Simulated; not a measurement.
# B2H4Si: interaction energy of a dimer with the counterpoise correction in Python

How strongly do two molecules of B2H4Si bind, and how much of that is basis error? A script is to give the interaction energy of a dimer with the counterpoise correction; the system is B2H4Si.

All numbers are computed with an electronic-structure code through its Python package. Level of theory: MP2/cc-pVDZ.

## 1. The structure

Bond lengths: B1–B2 1.740 Å, B1–Si3 1.812 Å, B2–Si3 1.860 Å, B1–H4 1.146 Å, B2–H5 1.198 Å, Si3–H6 1.486 Å, Si3–H7 1.504 Å. Angles: B1–B2–Si3 60.3°, B1–B2–H5 149.3°, Si3–B2–H5 150.4°, B2–B1–Si3 63.1°, B2–B1–H4 149.0°, Si3–B1–H4 147.3°, B1–Si3–B2 56.6°, B1–Si3–H6 118.1°, B1–Si3–H7 114.4°, B2–Si3–H6 114.9°, B2–Si3–H7 113.6°, H6–Si3–H7 121.9°.

The script holds or builds the structure itself.

## 2. The code

Input file run_dimer.py:

```python
'''Interaction energy of two B2H4Si molecules, with the counterpoise correction.'''

import dft as az

FIRST = [
    ('B', (-1.0511, -0.3599, -0.2087)),
    ('B', (0.5269, -0.3662, -0.9417)),
    ('Si', (0.2866, 0.434, 0.72)),
    ('H', (-2.1759, -0.5607, -0.2976)),
    ('H', (1.2388, -0.6819, -1.8525)),
    ('H', (0.3555, 1.9182, 0.7163)),
    ('H', (0.8195, -0.3837, 1.864)),
]
SECOND = [
    ('B', (0.7572, -0.2011, -6.2946)),
    ('B', (-0.944, -0.5637, -6.3362)),
    ('Si', (-0.3078, 0.7358, -5.1676)),
    ('H', (1.8252, -0.4629, -6.6175)),
    ('H', (-1.8531, -1.1893, -6.8032)),
    ('H', (-0.3203, 0.3485, -3.7332)),
    ('H', (-0.6009, 2.1416, -5.614)),
]

def energy(atoms, ghosts=()):
    molecule = az.Crystal.molecule()
    for symbol, xyz in atoms:
        molecule = molecule.atom(symbol, xyz)
    calc = (
        molecule.calculation()
        .basis(gaussian='cc-pVDZ')
        .correlation('MP2', electrons='valence')
        .scf(lower_state_search='light')
    )
    deck = calc.input()
    if ghosts:
        deck = deck.set(az.key.basis.gaussian.ghost_atoms, [{'symbol': s, 'position_ang': list(xyz)} for s, xyz in ghosts])
    return az.Session.from_dict(deck).plan().execute().report['free_energy_ev']


def main() -> None:
    # monomers in their own basis and in the basis of the dimer
    both = energy(FIRST + SECOND)
    alone = energy(FIRST) + energy(SECOND)
    ghosted = energy(FIRST, SECOND) + energy(SECOND, FIRST)
    print(f'dimer {both:.6f} eV')
    print(f'interaction, uncorrected   {(both - alone):8.3f} eV')
    print(f'interaction, counterpoise  {(both - ghosted):8.3f} eV')
    print(f'basis-set superposition    {(alone - ghosted):8.3f} eV')


if __name__ == '__main__':
    main()
```

## 3. Launch

Launch:

```console
python run_dimer.py
```

The log of the run:

```text
dimer -18541.626637 eV
interaction, uncorrected     -0.030 eV
interaction, counterpoise    -0.018 eV
basis-set superposition       0.012 eV
```

Run time: 12 s. Hardware: 1 thread of Arm Neoverse V2, shared host; peak memory 0.36 GiB.

## 4. What each run gave

From the records of these 5 runs:

| run | system | ghost atoms | energy (eV) | iterations in all | CPU time (s) |
| --- | --- | --- | --- | --- | --- |
| 1 | B4H8Si2 | not set | -18541.6266 | 45 | 6.2 |
| 2 | B2H4Si | not set | -9270.7984 | 16 | 0.61 |
| 3 | B2H4Si | not set | -9270.7982 | 16 | 0.6 |
| 4 | B2H4Si | a list of 7 | -9270.8051 | 18 | 2.2 |
| 5 | B2H4Si | a list of 7 | -9270.8035 | 17 | 2.3 |

Totals carry meaning only in balanced differences at one level of theory.

## 5. Outcome

| quantity | value |
| --- | --- |
| interaction energy, uncorrected | -0.030 eV |
| interaction energy, counterpoise | -0.018 eV |
| runs compared | 5 |

The counterpoise correction takes away 40 % of the apparent binding. Uncorrected it is -0.030 eV, with the counterpoise correction -0.018 eV; the difference, 0.012 eV, is the superposition error. The dimer is a generated trial pose of unrelaxed monomers, not a minimum, so the figure is no binding energy, and the basis set is small.
